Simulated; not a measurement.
# AlIn3Sb2: from a guess to a relaxed structure, part 3 of 3

The task: take a trial cell of AlIn3Sb2 to zero force and stress.

DFT PBE, scalar-relativistic, plane waves, PAW. The steps go on from the part before.

### 6 A look at that input

This run ends as converged. That alone doesn't make the input a sound one.

The suspect setting: scf.occupations.method is methfessel_paxton; scf.occupations.width is 2.0. The width is far wider than usual, so occupations near the Fermi level are blurred and the entropy term grows.

The way back: set scf.occupations.method to gaussian and scf.occupations.width to 0.1.

| run | ending | energy change | pressure (GPa) | gap (eV) | force (eV/Å) | cycles | time |
| --- | --- | --- | --- | --- | --- | --- | --- |
| step 4 | converged | 0 | 0.0 | 0.00 | 0.00 | - | 4.5 min |
| altered | converged | -3.4 meV/atom (σ→0) | 0.2 | 0.00 | 0.00 | 7 | 22 s |

Changing the smearing moves the energy by -3.4 meV/atom (σ→0 values).

### 7 Summary of results

This closing draws on all 3 parts. Changes of volume or cell count from the first structure of part 1.

```
                              quantity                                                                       value
symmetry at the end (tolerance 0.05 Å)                                                space group P6/mmm (No. 191)
                     conventional cell  a = 6.193 Å, b = 6.193 Å, c = 5.401 Å, α = 90.00°, β = 90.00°, γ = 120.00°
                                volume                                                               29.90 Å³/atom
              energy over the elements                                                               +0.36 eV/atom
                       gap on the mesh                                                                none (metal)
```

In words: The symmetry goes from space group P6mm (No. 183) to space group P6/mmm (No. 191), and the volume per atom grows by 26.8 % from the first guess. With a positive formation energy it can't be a ground state. No finished test with a distortion of lower symmetry is shown, so the end may be a saddle point. The runs treat Sb without spin-orbit coupling.

Run times: 4 of the runs behind this (inputs of 6 atoms) needed 6.9 s to 4.5 min of wall time each, on one thread of AMD EPYC 7R43 (Zen 3). Among them: PBE single point, 6.9 s; PBE cell relaxation (2 runs), 67 s to 4.5 min each. Launch command: `dft run input.yaml --threads 1 --pin off --max-ram 2560MiB --backend cpu --events-out ev --progress --plain --runs-dir out`. The times give a sense of scale, and aren't a controlled comparison. The hosts were shared, so the times are rough. The program was a development build.
